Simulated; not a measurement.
# MoW3: a trial structure relaxed, part 3 of 3

Where does MoW3 go from the start given, BiF3 (D0_3) type (Fm-3m, No. 225)?

DFT PBE, scalar-relativistic, plane waves, PAW.

## (5) Full relaxation (candidate A)

File input.yaml:

```yaml
crystal:
  lattice:
    - [0.0, 3.1791738646, 3.1791738646]
    - [3.1791738646, 0.0, 3.1791738646]
    - [3.1791738646, 3.1791738646, 0.0]
  atoms:
    - { symbol: Mo, position: [0.0, 0.0, 0.0] }
    - { symbol: W, position: [0.5, 0.5, 0.5] }
    - { symbol: W, position: [0.25, 0.25, 0.25] }
    - { symbol: W, position: [0.75, 0.75, 0.75] }
basis:
  ecutwfc: 420
kpoints:
  mp_grid: { grid: [12, 12, 12] }
hamiltonian:
  xc: pbe
scf:
  occupations: { method: gaussian, width: 0.1 }
output:
  forces: true
  stress: true
  eigenvalues: true
relax:
  adjacent_minimum: "off"
  f_tol: 0.01
  max_steps: 80
  cell: { stress_tol: 0.05 }
```

Started as:

```console
$ dft run input.yaml --threads 1 --pin off --max-ram 2560MiB --backend cpu --events-out ev --progress --plain --runs-dir out
```

Output:

```text
Warning: RAYON_NUM_THREADS=1 ignored (pool sized by the plan → 1); use --threads N
Engine: dft, x86_64-unknown-linux-gnu
Pseudopotentials: kind: paw
Pseudopotential: Mo, paw, valence charge 14, recommended cutoff 420 eV (normal), Mo.paw
Pseudopotential: W, paw, valence charge 14, recommended cutoff 420 eV (normal), W.paw
Functional definition: PBE
  parameter kappa = 0.804
  parameter beta = 0.06672455060314922
  exchange = pbe_x(kappa = kappa, mu = beta*pi^2/3)
  correlation = pbe_c(beta = beta)
Crystal: 4 atoms, lattice volume = 64.265 Å³
Basis set: ecut = 420 eV, 1243 PW (Γ), exchange–correlation on 64×64×64 points (8 copies of the dense FFT grid, shifted against one another)
Bands: 34, of which v1, the nominal top of the filled ones, is band 28 counted from 1 (27 counted from 0)
Symmetry: 48 space group operations
Space group: Fm-3m (ITA 225), of the structure as read, at distance tolerance 4.0e-5 Å
k-points: 72 of 1728
Non-local potential: Mo, projectors of the file, l = 0: 3, l = 1: 2, l = 2: 2, l = 3: 1
Non-local potential: W, projectors of the file, l = 0: 3, l = 1: 2, l = 2: 2, l = 3: 1
PAW form: soft (Blöchl's): semilocal exchange-correlation on the pseudo side does not see the compensation charge
PAW one-centre angular grid: Mo, 590 points (default); XC on 64 Gauss nodes
PAW one-centre angular grid: W, 590 points (default); XC on 64 Gauss nodes
Initial density: superposition of atomic densities (neutral atoms: chi_scale 0, normalization atom), corrected by the library's trained network
Initial wavefunctions: pseudopotential atomic-orbital guess
Functional: x = pbe(κ = 0.804, μ = 0.2195149727645171), c = pbe(β = 0.06672455060314922)
SCF iter   1: F=—  HF=-36110.508870 eV  |F-HF|=—  |Δ(HF+E_count)|=         —  Δρ=2.70e-3  dr2=6.81e-3  ethr=1.77e-3  ⟨swp⟩=4.8  Hψ=9406  notcnv=0
preconditioner: auto → Kerker (q_TF=auto, 2.666 Å⁻¹)  [metal: Δε(μ)=0.038 eV  Ē_g=4.902 eV  σ=0.100 eV  W_gap=0.21  n_scr=14 (ndim 8)  ℏωp=22.7 eV  f_vac=0.000  D(μ)=2.29/eV (n_scr^D=14)]
SCF iter   2: F=—  HF=-36110.508373 eV  |F-HF|=—  |Δ(HF+E_count)|=   4.97e-4  Δρ=1.40e-3  dr2=1.61e-3  ethr=1.22e-5  ⟨swp⟩=1.1  Hψ=3065  notcnv=0
SCF iter   3: F=—  HF=-36110.508328 eV  |F-HF|=—  |Δ(HF+E_count)|=   4.47e-5  Δρ=1.72e-4  dr2=1.03e-5  ethr=2.87e-6  ⟨swp⟩=2.0  Hψ=3026  notcnv=0
SCF iter   4: F=—  HF=-36110.508324 eV  |F-HF|=—  |Δ(HF+E_count)|=   3.92e-6  Δρ=2.55e-5  dr2=2.30e-7  ethr=1.84e-8  ⟨swp⟩=2.3  Hψ=3567  notcnv=0
iter 5 did not close the SCF: its close was put off for the readings that it lacked (scf_convergence_deferred on its scf_iter line)
SCF iter   5: F=-36110.508324 eV  HF=-36110.508324 eV  |F-HF|=1.96e-10  |Δ(HF+E_count)|=   2.01e-8  Δρ=4.67e-6  dr2=8.32e-9  ethr=4.12e-10  ⟨swp⟩=1.8  Hψ=3282  notcnv=0
SCF iter   6: F=-36110.508324 eV  HF=-36110.508324 eV  |F-HF|=0.00e0  |Δ(HF+E_count)|=   1.14e-9  Δρ=8.39e-7  dr2=2.38e-10  ethr=1.49e-11  ⟨swp⟩=4.7  Hψ=7620  notcnv=0
SCF 1 converged in 6 iterations: F = -36110.508324 eV  dr2 = 2.38e-10
relax step   1: F+E_penalty+E_count = -36110.50832447 eV  Δ(F+E_penalty+E_count) = +0.000e0 eV  max|allowed force component| = 2.168e-19 eV/Å  Δτ_max = 0.0000 Å  P = -0.312 GPa  Ω = 64.265 Å³  (6 SCF iters, dr2 threshold 1.00e-7 eV, accepted)
Crystal: 4 atoms, lattice volume = 63.988 Å³
Initial density: handed on by an earlier stage of this run
Initial wavefunctions: those handed on with the density
iter 1 solved again at ethr=2.91e-7 eV; its pass at ethr=3.10e-3 eV (dr2=1.63e-4 eV) is discarded
SCF iter   1: F=—  HF=-36110.507915 eV  |F-HF|=—  |Δ(HF+E_count)|=         —  Δρ=3.17e-4  dr2=1.34e-4  ethr=2.91e-7  ⟨swp⟩=2.0  Hψ=11352  notcnv=0
preconditioner: auto → Kerker (q_TF=auto, 2.668 Å⁻¹)  [metal: Δε(μ)=0.032 eV  Ē_g=4.926 eV  σ=0.100 eV  W_gap=0.18  n_scr=14 (ndim 8)  ℏωp=22.7 eV  f_vac=0.000  D(μ)=2.31/eV (n_scr^D=14)]
SCF iter   2: F=—  HF=-36110.507899 eV  |F-HF|=—  |Δ(HF+E_count)|=   1.52e-5  Δρ=1.63e-4  dr2=3.07e-5  ethr=2.40e-7  ⟨swp⟩=1.1  Hψ=2453  notcnv=0
SCF iter   3: F=—  HF=-36110.507896 eV  |F-HF|=—  |Δ(HF+E_count)|=   2.90e-6  Δρ=2.48e-5  dr2=6.31e-7  ethr=5.49e-8  ⟨swp⟩=1.5  Hψ=2557  notcnv=0
iter 4 did not close the SCF: its close was put off for the readings that it lacked (scf_convergence_deferred on its scf_iter line)
SCF iter   4: F=-36110.507896 eV  HF=-36110.507896 eV  |F-HF|=1.29e-8  |Δ(HF+E_count)|=   1.27e-7  Δρ=4.73e-6  dr2=2.06e-8  ethr=1.13e-9  ⟨swp⟩=1.6  Hψ=2686  notcnv=0
iter 5 did not close the SCF: its close was put off for the readings that it lacked (scf_convergence_deferred on its scf_iter line)
SCF iter   5: F=-36110.507896 eV  HF=-36110.507896 eV  |F-HF|=3.64e-10  |Δ(HF+E_count)|=  6.55e-11  Δρ=1.03e-6  dr2=5.30e-10  ethr=3.68e-11  ⟨swp⟩=2.0  Hψ=3292  notcnv=0
SCF iter   6: F=-36110.507896 eV  HF=-36110.507896 eV  |F-HF|=0.00e0  |Δ(HF+E_count)|=  5.82e-11  Δρ=1.23e-7  dr2=5.40e-12  ethr=1.00e-12  ⟨swp⟩=1.0  Hψ=6789  notcnv=0
SCF 2 converged in 6 iterations: F = -36110.507896 eV  dr2 = 5.40e-12
relax step   2: F+E_penalty+E_count = -36110.50789635 eV  Δ(F+E_penalty+E_count) = +4.281e-4 eV  max|allowed force component| = 1.120e-18 eV/Å  Δτ_max = 0.0000 Å  P = +0.945 GPa  Ω = 63.988 Å³  energy of the carried Pulay correction = +1.156e-4 eV  (6 SCF iters, dr2 threshold 2.43e-7 eV, rejected (line search))
Crystal: 4 atoms, lattice volume = 64.196 Å³
iter 1 solved again at ethr=1.66e-7 eV; its pass at ethr=3.10e-3 eV (dr2=9.31e-5 eV) is discarded
SCF iter   1: F=—  HF=-36110.508434 eV  |F-HF|=—  |Δ(HF+E_count)|=         —  Δρ=2.39e-4  dr2=7.68e-5  ethr=1.66e-7  ⟨swp⟩=2.0  Hψ=11345  notcnv=0
preconditioner: auto → Kerker (q_TF=auto, 2.667 Å⁻¹)  [metal: Δε(μ)=0.038 eV  Ē_g=4.908 eV  σ=0.100 eV  W_gap=0.21  n_scr=14 (ndim 8)  ℏωp=22.7 eV  f_vac=0.000  D(μ)=2.30/eV (n_scr^D=14)]
SCF iter   2: F=—  HF=-36110.508424 eV  |F-HF|=—  |Δ(HF+E_count)|=   1.01e-5  Δρ=1.23e-4  dr2=1.76e-5  ethr=1.37e-7  ⟨swp⟩=1.1  Hψ=2453  notcnv=0
SCF iter   3: F=—  HF=-36110.508421 eV  |F-HF|=—  |Δ(HF+E_count)|=   2.69e-6  Δρ=1.87e-5  dr2=3.63e-7  ethr=3.14e-8  ⟨swp⟩=1.5  Hψ=2564  notcnv=0
SCF iter   4: F=—  HF=-36110.508421 eV  |F-HF|=—  |Δ(HF+E_count)|=   3.92e-7  Δρ=3.59e-6  dr2=1.19e-8  ethr=6.47e-10  ⟨swp⟩=1.6  Hψ=2696  notcnv=0
SCF iter   5: F=—  HF=-36110.508421 eV  |F-HF|=—  |Δ(HF+E_count)|=  3.64e-11  Δρ=7.92e-7  dr2=3.15e-10  ethr=2.13e-11  ⟨swp⟩=2.0  Hψ=3295  notcnv=0
SCF iter   6: F=-36110.508421 eV  HF=-36110.508421 eV  |F-HF|=7.28e-12  |Δ(HF+E_count)|=  4.37e-11  Δρ=9.28e-8  dr2=3.19e-12  ethr=1.00e-12  ⟨swp⟩=4.8  Hψ=8772  notcnv=0
SCF 3 converged in 6 iterations: F = -36110.508421 eV  dr2 = 3.19e-12
relax step   3: F+E_penalty+E_count = -36110.50842082 eV  Δ(F+E_penalty+E_count) = -9.635e-5 eV  max|allowed force component| = 3.614e-19 eV/Å  Δτ_max = 0.0000 Å  P = -0.002 GPa  Ω = 64.196 Å³  energy of the carried Pulay correction = +2.873e-5 eV  (6 SCF iters, accepted)
Initial wavefunctions: pseudopotential atomic-orbital guess (no wavefunctions were taken with the density)
iter 1 solved again at ethr=4.29e-9 eV; its pass at ethr=3.10e-3 eV (dr2=2.40e-6 eV) is discarded
SCF iter   1: F=—  HF=-36110.508411 eV  |F-HF|=—  |Δ(HF+E_count)|=         —  Δρ=1.38e-6  dr2=1.83e-10  ethr=4.29e-9  ⟨swp⟩=4.3  Hψ=17066  notcnv=0
SCF iter   2: F=—  HF=-36110.508406 eV  |F-HF|=—  |Δ(HF+E_count)|=   4.86e-6  Δρ=7.23e-7  dr2=5.04e-11  ethr=1.00e-12  ⟨swp⟩=3.0  Hψ=5211  notcnv=0
iter 3 did not close the SCF: its close was put off for the readings that it lacked (scf_convergence_deferred on its scf_iter line)
SCF iter   3: F=-36110.508406 eV  HF=-36110.508406 eV  |F-HF|=7.28e-12  |Δ(HF+E_count)|=  2.91e-11  Δρ=5.88e-8  dr2=7.95e-13  ethr=1.00e-12  ⟨swp⟩=1.0  Hψ=2448  notcnv=0
iter 4 did not close the SCF: its close was put off for the readings that it lacked (scf_convergence_deferred on its scf_iter line)
SCF iter   4: F=-36110.508406 eV  HF=-36110.508406 eV  |F-HF|=0.00e0  |Δ(HF+E_count)|=    0.00e0  Δρ=1.88e-8  dr2=7.97e-14  ethr=1.00e-12  ⟨swp⟩=1.0  Hψ=2448  notcnv=0
iter 5 did not close the SCF: its close was put off for the readings that it lacked (scf_convergence_deferred on its scf_iter line)
SCF iter   5: F=-36110.508406 eV  HF=-36110.508406 eV  |F-HF|=7.28e-12  |Δ(HF+E_count)|=  7.28e-12  Δρ=3.42e-9  dr2=5.24e-15  ethr=1.00e-12  ⟨swp⟩=1.0  Hψ=2448  notcnv=0
iter 6 did not close the SCF: its close was put off for the readings that it lacked (scf_convergence_deferred on its scf_iter line)
SCF iter   6: F=-36110.508406 eV  HF=-36110.508406 eV  |F-HF|=7.28e-12  |Δ(HF+E_count)|=  7.28e-12  Δρ=6.27e-10  dr2=1.90e-16  ethr=1.00e-12  ⟨swp⟩=1.0  Hψ=2448  notcnv=0
SCF iter   7: F=-36110.508406 eV  HF=-36110.508406 eV  |F-HF|=7.28e-12  |Δ(HF+E_count)|=  7.28e-12  Δρ=1.60e-10  dr2=7.99e-18  ethr=1.00e-12  ⟨swp⟩=1.2  Hψ=5201  notcnv=0
SCF 4 converged in 7 iterations: F = -36110.508406 eV  dr2 = 7.99e-18
relax step   4: F+E_penalty+E_count = -36110.50840637 eV  Δ(F+E_penalty+E_count) = +1.444e-5 eV  max|allowed force component| = 1.229e-18 eV/Å  Δτ_max = 0.0000 Å  P = -0.001 GPa  Ω = 64.196 Å³  stress off target by 1.49e-3 GPa  SCF on the basis re-selected at this cell (its energy is not comparable with the rows above)  (7 SCF iters)
basis re-selected at this cell: Δ(F+E_penalty+E_count) = +1.444e-5 eV, ΔP = +0.000 GPa vs the last step (what re-selecting the basis moved, of the pressure what is left beyond the Pulay correction that the steps carried, after the strain that the cell walked since its last selection, with what the two solves' SCF thresholds leave and, on support functions, any second-order correction that the steps lacked; it is no measure of the basis error at this ecutwfc). This SCF's stress stands 1.49e-3 GPa from its target on what of the cell is left free (relax.cell.stress_tol is 5.00e-2 GPa) and its largest allowed force component is 1.23e-18 eV/Å (relax.f_tol is 1.00e-2 eV/Å): within both
SCF converged after 7 iterations
Free energy (F): -36110.508406 eV
Harris-Foulkes:  -36110.508406 eV  (|F-HF|=7.28e-12)
Internal energy: -36110.496906 eV  (E = F + TS)
E sigma→0 (E₀):  -36110.502656 eV
Entropy (-TS):   -0.011500 eV (-2.875 meV/atom)
Fermi energy:    21.851882 eV
--- Per-component energies (eV) ---
  E_band       = -320.459039
  E_kinetic    = 1788.732903
  E_local      = -2623.750789  (includes V_loc(G=0)·N_el)
  E_nonlocal   = 143.347024
  E_hartree    = 917.141184
  E_xc         = -983.905773
  E_vxc        = -944.861196  (∫ρ·V_xc dr)
  E_paw        = -28888.243942  (= ΣΔE_a)
  E_vpaw       = -518.209204  (= ΣTr[D̂ρ^β])
  E_aug_tail   = -0.000145  (compensation charges beyond the density's cutoff)
  E_ewald      = -6463.817369
  E_smearing   = -0.011500  (= −TS)
  E_closure    = 0.000000  (closes the sum)
  Σ components = -36110.508406   (vs F -36110.508406, Δ=0.00e0)
--- Forces (eV/Å), atoms counted from 1 ---
  atom   1  Mo     0.00000000    -0.00000000     0.00000000
  atom   2  W      0.00000000    -0.00000000    -0.00000000
  atom   3  W      0.00000000     0.00000000     0.00000000
  atom   4  W     -0.00000000    -0.00000000    -0.00000000
  max |Σ_I F_I| component: 1.45e-18 eV/Å
--- Stress (GPa, compression-positive) ---
       -0.001493       0.000000       0.000000
        0.000000      -0.001493       0.000000
        0.000000       0.000000      -0.001493
  P = ⅓ Tr σ = -0.0015 GPa (-0.015 kbar)
--- Band table (eV; the first three rows and the last of 72) ---
  k-point 0: bands = ["-52.2510", "-52.1949", "-52.0174", "-39.2173", "-16.6638", "-16.6638", "-16.6638", "-16.5597", "-16.5597", "-16.5597", "-16.0684", "-16.0684", "-16.0684", "-13.2941", "-13.2941", "-13.2941", "12.8438", "16.2380", "16.2380", "18.9728", "18.9728", "18.9728", "19.0487", "19.0487", "19.0487", "20.6028", "20.6028", "20.6028", "23.7837", "23.7837", "24.7734", "24.7734", "25.0771", "25.0771"]
  k-point 1: bands = ["-52.2492", "-52.1953", "-52.0187", "-39.2174", "-16.6841", "-16.6757", "-16.6757", "-16.5518", "-16.5518", "-16.5358", "-16.0706", "-16.0647", "-16.0647", "-13.2961", "-13.2935", "-13.2935", "12.9648", "16.3198", "16.3198", "18.5182", "18.8060", "18.8060", "19.2177", "19.2177", "19.2931", "20.5489", "20.5489", "20.7390", "23.7363", "23.7363", "24.7403", "24.7403", "25.0321", "25.0321"]
  k-point 2: bands = ["-52.2444", "-52.1966", "-52.0224", "-39.2177", "-16.7197", "-16.7016", "-16.7016", "-16.5367", "-16.5367", "-16.4855", "-16.0825", "-16.0547", "-16.0547", "-13.3006", "-13.2918", "-13.2918", "13.3160", "16.5596", "16.5596", "18.0356", "18.6529", "18.6529", "19.2021", "19.3689", "19.3689", "20.3809", "20.3809", "21.1480", "23.6352", "23.6352", "24.2440", "24.6486", "24.6486", "24.9006"]
  k-point 71: bands = ["-52.2076", "-52.2076", "-52.0484", "-39.2194", "-16.9024", "-16.7403", "-16.7403", "-16.6396", "-16.3531", "-16.3523", "-16.0797", "-16.0797", "-15.9922", "-13.2977", "-13.2977", "-13.2667", "16.4119", "16.4255", "16.4255", "17.0556", "19.3278", "19.3622", "19.3622", "19.3824", "19.9027", "19.9027", "19.9678", "19.9861", "22.7182", "22.7804", "22.7804", "22.8845", "25.2197", "25.4867"]
--- Relaxed structure (3 steps of the walk, 2 accepted, 1 SCFs on fresh bases) ---
  F+E_penalty+E_count = -36110.50840637 eV   max|allowed force component| = 1.229e-18 eV/Å   (the final SCF, on the basis selected at the relaxed cell)
  cell:  # Å, volume = 64.1957 Å³
    - [-3.821529024671693e-35, 3.178035214899761, 3.178035214899761]
    - [3.178035214899761, -2.547686016447795e-35, 3.178035214899761]
    - [3.178035214899761, 3.178035214899761, 0.0]
  atoms:
    - { symbol: Mo, position: [-4.2983247882318705e-38, 3.142861135481367e-38, 1.6022429318140301e-38] }
    - { symbol: W, position: [0.5, 0.5, 0.5] }
    - { symbol: W, position: [0.25, 0.25, 0.25] }
    - { symbol: W, position: [0.7500000000000001, 0.7500000000000001, 0.7500000000000001] }
```

Wall time 43 s (1 thread of Intel Xeon Platinum 8259CL at 2.50GHz (Skylake/Cascade Lake), shared host); peak memory 0.49 GiB.

Step by step:

```csv
step,energy from step 1 (eV/cell),largest force component (eV/Å),pressure (GPa),volume (Å³)
1,0.0000,0.0000,-0.31,64.26
2,0.0004,0.0000,0.95,63.99
3,-0.0001,0.0000,0.00,64.20
4,-0.0001,0.0000,0.00,64.20
```

Step 1 is the start. Step 4 repeats the geometry before it on a plane-wave basis chosen anew for that cell, so its energy need not be comparable with the rows above. Step 2 was tried and not accepted.

Lengths and angles in the start's conventional setting:

|  | before | after | change |
| --- | --- | --- | --- |
| a (Å) | 6.358 | 6.356 | 0.0 % |
| b (Å) | 6.358 | 6.356 | 0.0 % |
| c (Å) | 6.358 | 6.356 | 0.0 % |
| volume (Å³/atom) | 16.07 | 16.05 | -0.1 % |
| shortest distance (Å) | 2.753 | 2.752 | 0.0 % |
| space group (0.01 Å) | Fm-3m | Fm-3m | same |

The run keeps the 48 symmetry operations of the start, so it could not have lowered the symmetry.

## (6) Results

What follows sums up all 3 parts.

Formation energies count from the elements, computed with the same settings in runs not shown here.

Rows marked E are candidates relaxed earlier by the same steps.

| candidate | start | space group at the end | atoms | volume (Å³/atom) | energy above the lowest (meV/atom) | gap on the mesh (eV) | formation energy (eV/atom) |
| --- | --- | --- | --- | --- | --- | --- | --- |
| A | BiF3 (D0_3) type (Fm-3m, No. 225) | Fm-3m | 4 | 16.05 | 0.0 | 0.00 | -0.001 |
| E1 | A15 type (Pm-3n, No. 223) | Pm-3n | 8 | 16.29 | 104.2 | 0.00 | +0.103 |

The lowest is A, in Fm-3m; E1 follows 104 meV/atom higher. Other structures, not tried here, may lie lower. Its formation energy is near zero. Spin-orbit coupling is left out, which matters for the bands of W.
